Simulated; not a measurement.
# HfCl3: the cost of one run

Program: an electronic-structure code. Level of theory: DFT PBE, scalar-relativistic, plane waves, PAW. These are calculated values, not measurements.

1 further run of the same task is left out (it didn't finish).

## (1) The system as given

The structure is trigonal, space group R-3c (No. 167). Conventional cell: a = 6.633 Å, b = 6.633 Å, c = 16.744 Å, α = 90.00°, β = 90.00°, γ = 120.00°. Hf (site symmetry -3) has 6 Cl at 2.42 Å as nearest neighbours. Around Cl (site symmetry 2) lie 2 Hf at 2.42 Å.

Structure file:

```cif
data_structure
_symmetry_space_group_name_H-M 'R-3c:H'
_symmetry_Int_Tables_number 167
_cell_length_a 6.6329
_cell_length_b 6.6329
_cell_length_c 16.7436
_cell_angle_alpha 90.000
_cell_angle_beta 90.000
_cell_angle_gamma 120.000
_cell_volume 637.95
loop_
_atom_site_label
_atom_site_type_symbol
_atom_site_symmetry_multiplicity
_atom_site_Wyckoff_symbol
_atom_site_fract_x
_atom_site_fract_y
_atom_site_fract_z
_atom_site_occupancy
Hf1 Hf 6 b 0.33333 0.66667 0.16667 1
Cl1 Cl 18 e 0.09417 0.33333 0.08333 1
```

(A quick probe on a coarse mesh, which set the mesh and smearing, is not shown.)

## (3) A loose first relaxation

Contents of input.yaml:

```yaml
crystal:
  lattice:
    - [3.3164526041, 1.9147548036, 5.5812044625]
    - [-3.3164526041, 1.9147548036, 5.5812044625]
    - [0.0, -3.8295096073, 5.5812044625]
  atoms:
    - { symbol: Hf, position: [0.5, 0.5, 0.5] }
    - { symbol: Hf, position: [0.0, 0.0, 0.0] }
    - { symbol: Cl, position: [0.1775, 0.3225, 0.75] }
    - { symbol: Cl, position: [0.75, 0.1775, 0.3225] }
    - { symbol: Cl, position: [0.3225, 0.75, 0.1775] }
    - { symbol: Cl, position: [0.8225, 0.6775, 0.25] }
    - { symbol: Cl, position: [0.25, 0.8225, 0.6775] }
    - { symbol: Cl, position: [0.6775, 0.25, 0.8225] }
basis:
  ecutwfc: 420
kpoints:
  mp_grid: { grid: [3, 3, 3] }
hamiltonian:
  xc: pbe
scf:
  occupations: { method: gaussian, width: 0.1 }
  lower_state_search: "off"
output:
  forces: true
  stress: true
  eigenvalues: true
relax:
  adjacent_minimum: "off"
  f_tol: 0.04
  max_steps: 70
  cell: { stress_tol: 0.4 }
```

Started as:

```bash
> dft run input.yaml --threads 1 --pin off --max-ram 2560MiB --backend cpu --events-out ev --progress --plain --runs-dir out
```

Q: Estimate wall time and peak memory on 1 thread of Intel Xeon Platinum 8259CL at 2.50GHz (Skylake/Cascade Lake), shared host.

About 30 s, with a peak of 0.56 GiB.
